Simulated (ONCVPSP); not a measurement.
**An ONCV potential for bromine, from input to tests**

Do these settings give a usable potential? It is generated, then checked for transferability, scattering, ghosts and hardness.

Method: ONCVPSP 4.0.1, PBE, scalar-relativistic.

## Step 1: The atom and the settings

The settings as typed:

```
element                 : bromine (Br, Z = 35)
type                    : optimised norm-conserving Vanderbilt (ONCV)
frozen core             : [Ar]
valence charge          : 17
reference configuration : 3d10 4s1.75 4p5.25
partial waves           : 4s: rc 1.25 bohr, ncon 4, nbas 7, qcut 4.1 1/bohr, 2 projectors, debl 3.7 Ha; 4p: rc 1.40 bohr, ncon 5, nbas 9, qcut 5.6 1/bohr, 2 projectors, debl 3.7 Ha; 3d: rc 1.00 bohr, ncon 4, nbas 9, qcut 12.3 1/bohr, 2 projectors, debl 3.7 Ha
local potential         : polynomial inside 0.95 bohr (lpopt 5, dvloc0 0 Ha)
core correction         : not asked for
```

## Step 2: Generating the potential

Br.dat

```
# ATOM AND REFERENCE CONFIGURATION
# atsym  z   nc   nv     iexc    psfile
  Br 35.00    5    3        4      upf
#
#   n    l    f
    1    0    2.00
    2    0    2.00
    2    1    6.00
    3    0    2.00
    3    1    6.00
    3    2   10.00
    4    0    1.75
    4    1    5.25
#
# PSEUDOPOTENTIAL AND OPTIMIZATION
# lmax
    2
#
#   l,   rc,      ep,       ncon, nbas, qcut
    0    1.25    0.00    4    7    4.10
    1    1.40    0.00    5    9    5.60
    2    1.00    0.00    4    9   12.30
#
# LOCAL POTENTIAL
# lloc, lpopt,  rc(5),   dvloc0
    4    5    0.95    0.00
#
# VANDERBILT-KLEINMAN-BYLANDER PROJECTORs
# l, nproj, debl
    0    2    3.70
    1    2    3.70
    2    2    3.70
#
# MODEL CORE CHARGE
# icmod, fcfact, rcfact
    0    0.00    0.00
#
# LOG DERIVATIVE ANALYSIS
# epsh1, epsh2, depsh
   -4.00    5.00    0.02
#
# OUTPUT GRID
# rlmax, drl
    6.00    0.01
#
# TEST CONFIGURATIONS
# ncnf
    4
# nvcnf
#   n    l    f
    3
    3    2   10.00
    4    0    2.00
    4    1    5.00
#
    3
    3    2   10.00
    4    0    2.00
    4    1    4.00
#
    3
    3    2   10.00
    4    0    2.00
    4    1    3.00
#
    3
    3    2   10.00
    4    0    2.00
    4    1    1.00
#
```

Run with:

```sh
$ oncvpsp.x < Br.dat > Br.out
```

What the program wrote to Br.out (without the consistency checks and plot data):

```text
ONCVPSP  (Optimized Norm-Conservinng Vanderbilt PSeudopotential)
scalar-relativistic version 4.0.1

#   n    l    f        energy (Ha)
    1    0    2.00    -4.8944722E+02
    2    0    2.00    -6.3704929E+01
    2    1    6.00    -5.6188058E+01
    3    0    2.00    -8.7638812E+00
    3    1    6.00    -6.3904186E+00
    3    2   10.00    -2.4662732E+00
    4    0    1.75    -7.4736366E-01
    4    1    5.25    -2.9445784E-01

Reference configufation results
  iterations    24
  all-electron total energy (Ha)   -2.60629973D+03

Begin loop to  construct optimized pseudo wave functions
and semi-local pseudopoentials for all angular momenta

   Wellstate for l =  0  n =  6
     eigenvalue =   2.9526
     asymptotic potential =   3.4526
     half-point radius =  3.0074

Calculating optimized projector #   1

 for l=   0

    Fraction of norm inside rc  0.247525
    Optimizing pswf for qcut=   4.10 a_B^-1,  ecut=   8.42 Ha
    Residual kinetic energy error=  1.27D-02 Ha

    Energy error per electron        Cutoff
         Ha          eV             Ha
         0.01000     0.27211        8.88
         0.00100     0.02721       23.24
         0.00010     0.00272       49.80
         0.00001     0.00027       84.01

Calculating optimized projector #   2

 for l=   0

    Fraction of norm inside rc  0.076344
    Optimizing pswf for qcut=   4.10 a_B^-1,  ecut=   8.42 Ha
    Residual kinetic energy error=  6.53D-02 Ha

    Energy error per electron        Cutoff
         Ha          eV             Ha
         0.01000     0.27211       38.74
         0.00100     0.02721      100.26
         0.00010     0.00272      116.86
         0.00001     0.00027      158.09

   Wellstate for l =  1  n =  6
     eigenvalue =   3.4055
     asymptotic potential =   3.9055
     half-point radius =  3.0396

Calculating optimized projector #   1

 for l=   1

    Fraction of norm inside rc  0.201373
    Optimizing pswf for qcut=   5.60 a_B^-1,  ecut=  15.67 Ha
    Residual kinetic energy error=  9.32D-04 Ha

    Energy error per electron        Cutoff
         Ha          eV             Ha
         0.01000     0.27211        3.97
         0.00100     0.02721       14.52
         0.00010     0.00272      118.60
         0.00001     0.00027      137.46

Calculating optimized projector #   2

 for l=   1

    Fraction of norm inside rc  0.096550
    Optimizing pswf for qcut=   5.60 a_B^-1,  ecut=  15.67 Ha
    Residual kinetic energy error=  3.33D-02 Ha

    Energy error per electron        Cutoff
         Ha          eV             Ha
         0.01000     0.27211       56.76
         0.00100     0.02721      156.71
         0.00010     0.00272      176.65
         0.00001     0.00027      193.77

   Wellstate for l =  2  n =  5
     eigenvalue =   1.2337
     asymptotic potential =   1.7337
     half-point radius =  4.1404

Calculating optimized projector #   1

 for l=   2

    Fraction of norm inside rc  0.910637
    Optimizing pswf for qcut=  12.31 a_B^-1,  ecut=  75.78 Ha
    Residual kinetic energy error=  4.33D-03 Ha

    Energy error per electron        Cutoff
         Ha          eV             Ha
         0.01000     0.27211       70.85
         0.00100     0.02721      202.01
         0.00010     0.00272      318.67
         0.00001     0.00027      468.48

Calculating optimized projector #   2

 for l=   2

    Fraction of norm inside rc  0.027616
    Optimizing pswf for qcut=  12.31 a_B^-1,  ecut=  75.78 Ha
    Residual kinetic energy error=  1.32D-03 Ha

    Energy error per electron        Cutoff
         Ha          eV             Ha
         0.01000     0.27211       62.89
         0.00100     0.02721       77.72
         0.00010     0.00272      191.58
         0.00001     0.00027      372.55

Construct Vanderbilt / Kleinmman-Bylander projectors

B matrix Hermiticity error, ll=   0
   1   2   -3.0820E-04

  Orthonormal projector coefficients  2.4634E+01  4.5319E+00

B matrix Hermiticity error, ll=   1
   1   2   -2.5848E-04

  Orthonormal projector coefficients  2.9730E+01  4.3989E+00

B matrix Hermiticity error, ll=   2
   1   2   -4.6634E-04

  Orthonormal projector coefficients -1.8868E+01 -7.9331E+00

Pseudoatom total energy -145.340297

Diagnostic tests using Vanderbilt-Kleinman-Bylander pseudopotentials
  1 or more projectors used as specified by nproj input data

   l    rcore       rmatch      e in        delta e   norm test  slope test

   0   1.2556230   1.2937465  -0.7473637  -0.0000027   1.0000355   1.0000089
   0   1.2556230   1.2937465   2.9526363   0.0000363   1.0000118   1.0000118

   1   1.4067629   1.4494753  -0.2944578   0.0000040   1.0000392   1.0000226
   1   1.4067629   1.4494753   3.4055422   0.0000093   1.0004371   1.0004371

   2   1.0003132   1.0306849  -2.4662732  -0.0000225   1.0002914   1.0003288
   2   1.0003132   1.0306849   1.2337268   0.0001026   1.0004232   1.0004232

 Testing for bound ghosts
   n   l    E NL Schr. Eq   E Basis Diag.   E Cutoff

   1   0       -0.747366       -0.730758    117.90

   2   1       -0.294454       -0.264826    198.46

   3   2       -2.466296       -2.466128    444.05

 Testing for highly-localized positive-energy ghosts
       l    <radius>/rc     E Basis Diag.   E Cutoff

       0        0.276701        1.935984    117.90  WARNING - GHOST(+)

       1        0.685130        6.570703    198.46  WARNING - GHOST(+)

Test configuration 0

   n   l     f        eae           eps        diff
   1   0  2.0000 -489.44721700
   2   0  2.0000  -63.70492920
   2   1  6.0000  -56.18805798
   3   0  2.0000   -8.76388121
   3   1  6.0000   -6.39041856
   3   2 10.0000   -2.46627322   -2.46629573   -2.25D-05
   4   0  1.7500   -0.74736366   -0.74736635   -2.69D-06
   4   1  5.2500   -0.29445784   -0.29445387    3.98D-06

    Total energies and differences
      AE_ref= -2.60629973D+03  AE_tst= -2.60629973D+03  dif=  0.00D+00
      PS_ref= -1.45340297D+02  PS_tst= -1.45340297D+02  dif=  3.89D-12
      PSP excitation error= -3.89D-12

Test configuration 1

   n   l     f        eae           eps        diff
   1   0  2.0000 -489.43222259
   2   0  2.0000  -63.69027665
   2   1  6.0000  -56.17347329
   3   0  2.0000   -8.74909825
   3   1  6.0000   -6.37571341
   3   2 10.0000   -2.45184156   -2.45161566    2.26D-04
   4   0  2.0000   -0.73992800   -0.73994948   -2.15D-05
   4   1  5.0000   -0.28883916   -0.28884669   -7.54D-06

    Total energies and differences
      AE_ref= -2.60629973D+03  AE_tst= -2.60641272D+03  dif= -1.13D-01
      PS_ref= -1.45340297D+02  PS_tst= -1.45453299D+02  dif= -1.13D-01
      PSP excitation error=  1.04D-05

Test configuration 2

   n   l     f        eae           eps        diff
   1   0  2.0000 -489.85009186
   2   0  2.0000  -64.10483209
   2   1  6.0000  -56.58846601
   3   0  2.0000   -9.16127904
   3   1  6.0000   -6.78781641
   3   2 10.0000   -2.86339271   -2.86079050    2.60D-03
   4   0  2.0000   -1.11700682   -1.11695308    5.37D-05
   4   1  4.0000   -0.64203818   -0.64203184    6.34D-06

    Total energies and differences
      AE_ref= -2.60629973D+03  AE_tst= -2.60595137D+03  dif=  3.48D-01
      PS_ref= -1.45340297D+02  PS_tst= -1.44991862D+02  dif=  3.48D-01
      PSP excitation error= -7.35D-05

Test configuration 3

   n   l     f        eae           eps        diff
   1   0  2.0000 -490.33541981
   2   0  2.0000  -64.58373501
   2   1  6.0000  -57.06818863
   3   0  2.0000   -9.63552652
   3   1  6.0000   -7.26187731
   3   2 10.0000   -3.33636511   -3.32979601    6.57D-03
   4   0  2.0000   -1.53753508   -1.53729796    2.37D-04
   4   1  3.0000   -1.03727758   -1.03718660    9.10D-05

    Total energies and differences
      AE_ref= -2.60629973D+03  AE_tst= -2.60511493D+03  dif=  1.18D+00
      PS_ref= -1.45340297D+02  PS_tst= -1.44155322D+02  dif=  1.18D+00
      PSP excitation error= -1.77D-04

Test configuration 4

   n   l     f        eae           eps        diff
   1   0  2.0000 -491.47606143
   2   0  2.0000  -65.70047427
   2   1  6.0000  -58.18791469
   3   0  2.0000  -10.73464727
   3   1  6.0000   -8.36019078
   3   2 10.0000   -4.43062841   -4.41091820    1.97D-02
   4   0  2.0000   -2.47385794   -2.47218362    1.67D-03
   4   1  1.0000   -1.92158968   -1.92037618    1.21D-03

    Total energies and differences
      AE_ref= -2.60629973D+03  AE_tst= -2.60217469D+03  dif=  4.13D+00
      PS_ref= -1.45340297D+02  PS_tst= -1.41215530D+02  dif=  4.12D+00
      PSP excitation error=  2.70D-04
```

It took 4.3 s on 1 thread, shared host.

Partial waves on a coarse radial grid (AE all-electron, PS pseudo):

| r (bohr) | 3d AE | 3d PS | 4p AE | 4p PS |
| --- | --- | --- | --- | --- |
| 0.070 | 0.1133 | 0.0136 | 0.1851 | 0.0020 |
| 0.140 | 0.4545 | 0.0999 | 0.1597 | 0.0087 |
| 0.210 | 0.8204 | 0.2951 | -0.0267 | 0.0216 |
| 0.280 | 1.0908 | 0.5887 | -0.2069 | 0.0410 |
| 0.350 | 1.2437 | 0.9262 | -0.3132 | 0.0657 |
| 0.420 | 1.2957 | 1.2268 | -0.3387 | 0.0941 |
| 0.490 | 1.2754 | 1.4165 | -0.3006 | 0.1262 |
| 0.560 | 1.2101 | 1.4661 | -0.2210 | 0.1632 |
| 0.630 | 1.1195 | 1.3892 | -0.1178 | 0.2066 |
| 0.700 | 1.0175 | 1.2261 | -0.0048 | 0.2554 |
| 0.770 | 0.9130 | 1.0279 | 0.1088 | 0.3066 |
| 0.840 | 0.8113 | 0.8494 | 0.2170 | 0.3571 |
| 0.910 | 0.7156 | 0.7203 | 0.3164 | 0.4060 |
| 0.980 | 0.6276 | 0.6274 | 0.4051 | 0.4547 |
| 1.050 | 0.5480 | 0.5479 | 0.4824 | 0.5050 |
| 1.120 | 0.4769 | 0.4767 | 0.5484 | 0.5561 |
| 1.190 | 0.4139 | 0.4138 | 0.6035 | 0.6053 |
| 1.260 | 0.3585 | 0.3584 | 0.6485 | 0.6486 |
| 1.330 | 0.3100 | 0.3099 | 0.6841 | 0.6840 |
| 1.400 | 0.2676 | 0.2675 | 0.7111 | 0.7111 |
| 1.470 | 0.2307 | 0.2306 | 0.7305 | 0.7304 |
| 1.540 | 0.1986 | 0.1986 | 0.7430 | 0.7430 |
| 1.610 | 0.1709 | 0.1708 | 0.7496 | 0.7496 |
| 1.680 | 0.1468 | 0.1468 | 0.7510 | 0.7510 |
| 1.750 | 0.1261 | 0.1260 | 0.7479 | 0.7479 |
| 1.820 | 0.1082 | 0.1081 | 0.7411 | 0.7410 |

## Step 3: Transferability, from the output's test configurations

The tests as a table, with energies relative to 3d10 4s1.75 4p5.25.

| valence configuration | charge | ΔE all-electron (eV) | error AE − PS (meV) |
| --- | --- | --- | --- |
| 3d10 4s2 4p5 | 0 | -3.075 | +0.3 |
| 3d10 4s2 4p4 | +1 | 9.479 | -2.0 |
| 3d10 4s2 4p3 | +2 | 32.240 | -4.8 |
| 3d10 4s2 4p1 | +4 | 112.248 | +7.3 |

## Step 4: Logarithmic derivatives

Taken from the files of the generation run. The phase is arctan(r·R′/R) of the radial function R, unwrapped, with energies in Ha. A pole is an energy at which the radial function vanishes at the test radius. The pseudo phase is shifted by a multiple of π to meet the all-electron one at the reference energy. Levels narrower than the energy grid can be missing from the poles. The last column is the largest difference on the grid between −0.5 and +0.5 Ha.

| channel | radius (bohr) | reference (Ha) | poles AE | poles PS | window around the reference with phases within 0.05 rad (Ha) | largest difference near zero (rad) |
| --- | --- | --- | --- | --- | --- | --- |
| s | 1.27 | -0.75 | none | none | below 1.9 | 0.002 |
| p | 1.42 | -0.29 | 4.44 | 4.40 | the whole range | 0.001 |
| d | 1.01 | -2.47 | -1.51 | -1.51 | the whole range | 0.000 |

Phases (rad) along the scan:

| E (Ha) | s AE | s PS | p AE | p PS |
| --- | --- | --- | --- | --- |
| -3.98 | 1.060 | 1.045 | 1.202 | 1.185 |
| -3.50 | 0.985 | 0.971 | 1.156 | 1.141 |
| -3.02 | 0.881 | 0.869 | 1.096 | 1.084 |
| -2.54 | 0.734 | 0.723 | 1.013 | 1.003 |
| -2.06 | 0.518 | 0.510 | 0.893 | 0.884 |
| -1.58 | 0.209 | 0.205 | 0.704 | 0.698 |
| -1.10 | -0.175 | -0.176 | 0.398 | 0.394 |
| -0.62 | -0.544 | -0.544 | -0.059 | -0.059 |
| -0.14 | -0.825 | -0.826 | -0.542 | -0.542 |
| 0.34 | -1.018 | -1.020 | -0.889 | -0.890 |
| 0.82 | -1.151 | -1.154 | -1.104 | -1.105 |
| 1.30 | -1.245 | -1.249 | -1.240 | -1.241 |
| 1.78 | -1.316 | -1.325 | -1.332 | -1.333 |
| 2.26 | -1.370 | -1.368 | -1.398 | -1.399 |
| 2.74 | -1.413 | -1.413 | -1.449 | -1.450 |
| 3.22 | -1.449 | -1.449 | -1.490 | -1.490 |
| 3.70 | -1.479 | -1.479 | -1.525 | -1.525 |
| 4.18 | -1.506 | -1.504 | -1.556 | -1.556 |
| 4.66 | -1.529 | -1.527 | -1.583 | -1.587 |

## Step 5: Convergence and ghost test

Read off the output, the cutoffs (Ha) at which the residual kinetic energy of the hardest occupied pseudo-wave falls to 1 and 0.1 mHa per electron: 202 Ha and 319 Ha.

The program's own ghost test: no bound ghost flagged; GHOST(+) flagged for s at 52.7 eV, p at 178.8 eV.

Cutoff (Ha) at which the first wave of each channel reaches a given error (Ha per electron):

| error | s | p | d |
| --- | --- | --- | --- |
| 1.0e-02 | 8.9 | 4.0 | 70.8 |
| 3.2e-03 | 15.4 | 9.3 | 81.0 |
| 1.0e-03 | 23.2 | 14.5 | 202.0 |
| 3.2e-04 | 41.4 | 82.4 | 294.2 |
| 1.0e-04 | 49.8 | 118.6 | 318.7 |
| 3.2e-05 | 74.0 | 129.5 | 382.0 |
| 1.0e-05 | 84.0 | 137.5 | 468.5 |

## Step 6: What came out

```
                                                quantity                       value
  cutoffs for 1 and 0.1 mHa per electron, occupied waves           202 Ha and 319 Ha
                                            bound ghosts                  none found
                                          GHOST(+) flags     s at 53 eV, p at 179 eV
                            largest test error (AE − PS)  +7.3 meV, for 3d10 4s2 4p1
largest phase difference near zero energy, channels read                   0.002 rad
```

What this shows: The worst unpolarised test, 3d10 4s2 4p1, is off by 7.3 meV on 112.2 eV; by total energies transferability rates as good. It counts as very hard, with 202 Ha needed at the looser tolerance. At the looser tolerance the 3d wave is the slowest; 4s needs 23 Ha. It is free of bound ghosts as far as tested. Near zero energy the phases of the channels with partial waves agree within 0.002 rad. The program also flags highly localised states, GHOST(+) (s, p). These are tests on the free atom; a crystal test is still owed.
